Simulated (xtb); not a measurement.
**doublet C3H7FSi− at GFN1-xTB (ddCOSMO acetonitrile)**

We compute the energy of doublet C3H7FSi−. The job is set up through a Python script.

The results are computed with xtb 6.7.1.

1 further run of the same task is left out (set aside as unsound or not needed).

### Step 1. Starting point

C3H7FSi−: 12 atoms, total charge -1, spin state doublet. SMILES of the parent species: `C=C[SiH](C)F`. Geometry: embedded from SMILES. This is one conformer, not always the lowest. That shape belongs to the parent species and isn't relaxed for this state.

Bond lengths: C1–C2 1.333 Å, C2–Si3 1.847 Å, Si3–C4 1.867 Å, Si3–F5 1.686 Å, C1–H6 1.085 Å, C1–H7 1.086 Å, C2–H8 1.085 Å, Si3–H9 1.470 Å, C4–H10 1.109 Å, C4–H11 1.109 Å, C4–H12 1.109 Å. Some angles: C1–C2–Si3 121.2°, C2–Si3–C4 109.7°, C2–Si3–F5 109.5°, C4–Si3–F5 109.5°, C1–C2–H8 119.9°, Si3–C2–H8 118.9°, C2–C1–H6 120.0°, C2–C1–H7 121.1°, C2–Si3–H9 109.3°, C4–Si3–H9 109.3°.

### Step 2. The energy at GFN1-xTB (ddCOSMO acetonitrile)

File conf.xyz:

```xyz
12

C      1.805124   -0.806004    0.072109
C      1.149450    0.168398    0.703180
Si    -0.342819    0.958491   -0.046564
C     -1.674122   -0.325611   -0.301530
F      0.068204    1.645707   -1.530559
H      2.679877   -1.255710    0.530286
H      1.479352   -1.162606   -0.900389
H      1.493152    0.510858    1.673741
H     -0.844454    2.005447    0.855516
H     -2.572262    0.155939   -0.739611
H     -1.938098   -0.782681    0.674173
H     -1.303404   -1.112229   -0.990350
```

File run_xtb.py:

```python
import subprocess
from rdkit import Chem
from rdkit.Chem import AllChem

mol = Chem.AddHs(Chem.MolFromSmiles("C=C[SiH](C)F"))
AllChem.EmbedMolecule(mol, randomSeed=879)
AllChem.UFFOptimizeMolecule(mol)
Chem.MolToXYZFile(mol, "conf.xyz")
run = subprocess.run(["xtb", "conf.xyz", "--cosmo", "acetonitrile", "--iterations", "30", "--gfn", "1", "--sp", "--chrg", "-1", "-u", "1"], capture_output=True, text=True)
print(run.stdout)
```

Command:

```sh
$ python run_xtb.py
```

The log of the run:

```text
* xtb version 6.7.1
[...]
      * Solvation model:               COSMO
        Solvent                        acetonitrile
[...]
        Solvent mass                       4.1050E+01 g/mol
[...]
          :  # basis functions                  40          :
[...]
          :  # electrons                        31          :
[...]
          :  Hamiltonian                  GFN1-xTB          :
[...]
          :  net charge                         -1          :
          :  unpaired electrons                  1          :
[...]
   *** convergence criteria satisfied after 11 iterations ***
[...]
         ::                     SUMMARY                     ::
         :::::::::::::::::::::::::::::::::::::::::::::::::::::
         :: total energy             -17.405898832987 Eh    ::
         :: w/o Gsasa/hb/shift       -17.391264822231 Eh    ::
         :: gradient norm              0.169118309560 Eh/a0 ::
         :: HOMO-LUMO gap              2.061419028562 eV    ::
         ::.................................................::
         :: SCC energy               -17.586888647784 Eh    ::
         :: -> electrostatic           0.131120392253 Eh    ::
         :: -> Gsolv                  -0.106343541856 Eh    ::
         ::    -> Gelec               -0.091709531100 Eh    ::
         ::    -> Gsasa               -0.014634010756 Eh    ::
         ::    -> Ghb                  0.000000000000 Eh    ::
         ::    -> Gshift               0.000000000000 Eh    ::
         :: repulsion energy           0.184965159696 Eh    ::
         :: dispersion energy         -0.003975344899 Eh    ::
         :: halogen bond corr.         0.000000000000 Eh    ::
[...]
        16        1.0000           -0.2126495              -5.7865 (HOMO)
        17                         -0.1368938              -3.7251 (LUMO)
[...]
     #   Z sym  total        # sym  WBO       # sym  WBO       # sym  WBO
 ---------------------------------------------------------------------------
     1   6      3.642 --     2      1.471     6      0.978     7      0.974
                             3      0.187
     2   6      3.885 --     1      1.471     3      1.369     8      0.951
     3  14      4.791 --     2      1.369     5      1.093     4      1.021
                             9      0.939     1      0.187
     4   6      3.946 --     3      1.021    10      0.953    11      0.952
                            12      0.949
     5   9      1.160 --     3      1.093
     6   1      1.011 --     1      0.978
     7   1      1.008 --     1      0.974
     8   1      1.009 --     2      0.951
     9   1      0.993 --     3      0.939
    10   1      1.002 --     4      0.953
[...]
          | TOTAL ENERGY              -17.405898832987 Eh   |
          | GRADIENT NORM               0.169118309560 Eh/α |
          | HOMO-LUMO GAP               2.061419028562 eV   |
           -------------------------------------------------
[...]
```

Run time: 0.29 s. Hardware: 1 thread of Arm Neoverse V1, shared host.

### Step 3. Summary of results

Level: GFN1-xTB (ddCOSMO acetonitrile).

| quantity | value |
| --- | --- |
| total energy | -17.40590 Eh |
| HOMO energy (partly filled) | -5.79 eV |
| LUMO energy | -3.73 eV |
| dispersion energy | -10.44 kJ/mol |
| solvent term in the energy | -279.2 kJ/mol |

**Reading.** Mulliken charges run from -0.33 on F5 to +0.13 on Si3.
